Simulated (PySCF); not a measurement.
# Si2H5ClO (SMILES O[SiH]([SiH3])Cl): B3LYP/cc-pVDZ

What is the energy change on altering one bond length of Si2H5ClO at B3LYP/cc-pVDZ? 

Program for the calculation: PySCF 2.14.0.

2 further runs of the same task are left out: 2 set aside as unsound or not needed.

## Step 1: The molecule

Si2H5ClO has 9 atoms, charge 0, and is taken as a singlet. As SMILES, `O[SiH]([SiH3])Cl`. Geometry: relaxed at PBE0-D4/def2-TZVP. This is one conformer, not always the lowest.

Bond lengths: O1–Si2 1.639 Å, Si2–Si3 2.335 Å, Si2–Cl4 2.068 Å, O1–H5 0.959 Å, Si2–H6 1.486 Å, Si3–H7 1.487 Å, Si3–H8 1.485 Å, Si3–H9 1.487 Å. Some angles: O1–Si2–Si3 107.4°, O1–Si2–Cl4 110.6°, Si3–Si2–Cl4 108.6°, O1–Si2–H6 111.0°, Si3–Si2–H6 114.5°, Cl4–Si2–H6 104.7°, Si2–O1–H5 118.4°, Si2–Si3–H7 110.4°, Si2–Si3–H8 109.5°, Si2–Si3–H9 108.6°.

## Step 2: A single-point energy at B3LYP/cc-pVDZ

The input, calc.py:

```python
from pyscf import gto, dft

system = gto.M(
    atom='''
O    0.516900   0.942100  -1.606400
Si  -0.265600   0.799800  -0.173200
Si   0.351900  -1.250200   0.759300
Cl  -2.313400   0.805800  -0.459000
H    0.374000   1.735000  -2.126800
H   -0.002900   1.975800   0.697100
H    1.819900  -1.291800   0.992500
H   -0.039700  -2.350400  -0.158700
H   -0.352700  -1.412300   2.058200
''',
    max_memory=1860,
    basis='cc-pvdz',
    verbose=3,
    charge=0,
)

mf = dft.RKS(system)
mf.xc = 'b3lyp'
mf.grids.level = 5
mf.conv_tol = 1e-10
mf.kernel()
if not mf.converged:
    mf = mf.newton().run(mf.mo_coeff, mf.mo_occ)

etot = mf.e_tot
print('E(%s) = %.9f' % ('B3LYP', etot))
```

Run with:

```sh
$ OMP_NUM_THREADS=1 python calc.py
```

Output:

```text
converged SCF energy = -1117.55042620471
E(B3LYP) = -1117.550426205
```

Run time: 16 s. Hardware: 1 thread of Intel Xeon 6975P-C (Granite Rapids), shared host; peak memory 0.48 GiB.

## Step 3: The distorted shape, same level

The input, input.xyz:

```xyz
9

O      0.728263     0.990726    -1.996039
Si    -0.054237     0.848426    -0.562839
Si     0.563263    -1.201574     0.369661
Cl    -2.102037     0.854426    -0.848639
H      0.585363     1.783626    -2.516439
H      0.208463     2.024426     0.307461
H      2.031263    -1.243174     0.602861
H      0.171663    -2.301774    -0.548339
H     -0.352700    -1.412300     2.058200
```

The input, job.py:

```python
from pyscf import gto, dft

molecule = gto.Mole()
molecule.atom = 'input.xyz'
molecule.max_memory = 1860
molecule.basis = 'cc-pvdz'
molecule.verbose = 3
molecule.build()

myscf = dft.RKS(molecule)
myscf.xc = 'b3lyp'
myscf.grids.level = 5
myscf.conv_tol = 1e-10
myscf.kernel()
if not myscf.converged:
    myscf = myscf.newton().run(myscf.mo_coeff, myscf.mo_occ)

energy = myscf.e_tot
print('E = %.10f Eh' % energy)
```

Run with:

```sh
$ OMP_NUM_THREADS=1 python job.py
```

Output:

```text
converged SCF energy = -1117.51605676251
E = -1117.5160567625 Eh
```

It took 15 s on 1 thread of Intel Xeon 6975P-C (Granite Rapids), shared host; peak memory 0.49 GiB.

## Step 4: Outcome

At B3LYP/cc-pVDZ:

| quantity | value |
| --- | --- |
| first shape: total energy | -1117.55043 Eh |
| first shape: dipole moment | 1.44 D |
| first shape: HOMO energy | -7.81 eV |
| first shape: LUMO energy | -0.12 eV |
| first shape: HOMO–LUMO gap | 7.69 eV |
| distorted shape: total energy | -1117.51606 Eh |
| distorted shape: dipole moment | 1.87 D |
| distorted shape: HOMO energy | -7.88 eV |
| distorted shape: LUMO energy | -0.98 eV |
| distorted shape: HOMO–LUMO gap | 6.90 eV |
| energy change with the Si3–H9 bond stretched from 1.487 to 1.933 Å | 0.935 eV |

With the Si3–H9 bond stretched from 1.487 to 1.933 Å the energy rises by 0.94 eV (90.2 kJ/mol). The first shape isn't relaxed at this level, so the change isn't measured from a minimum.
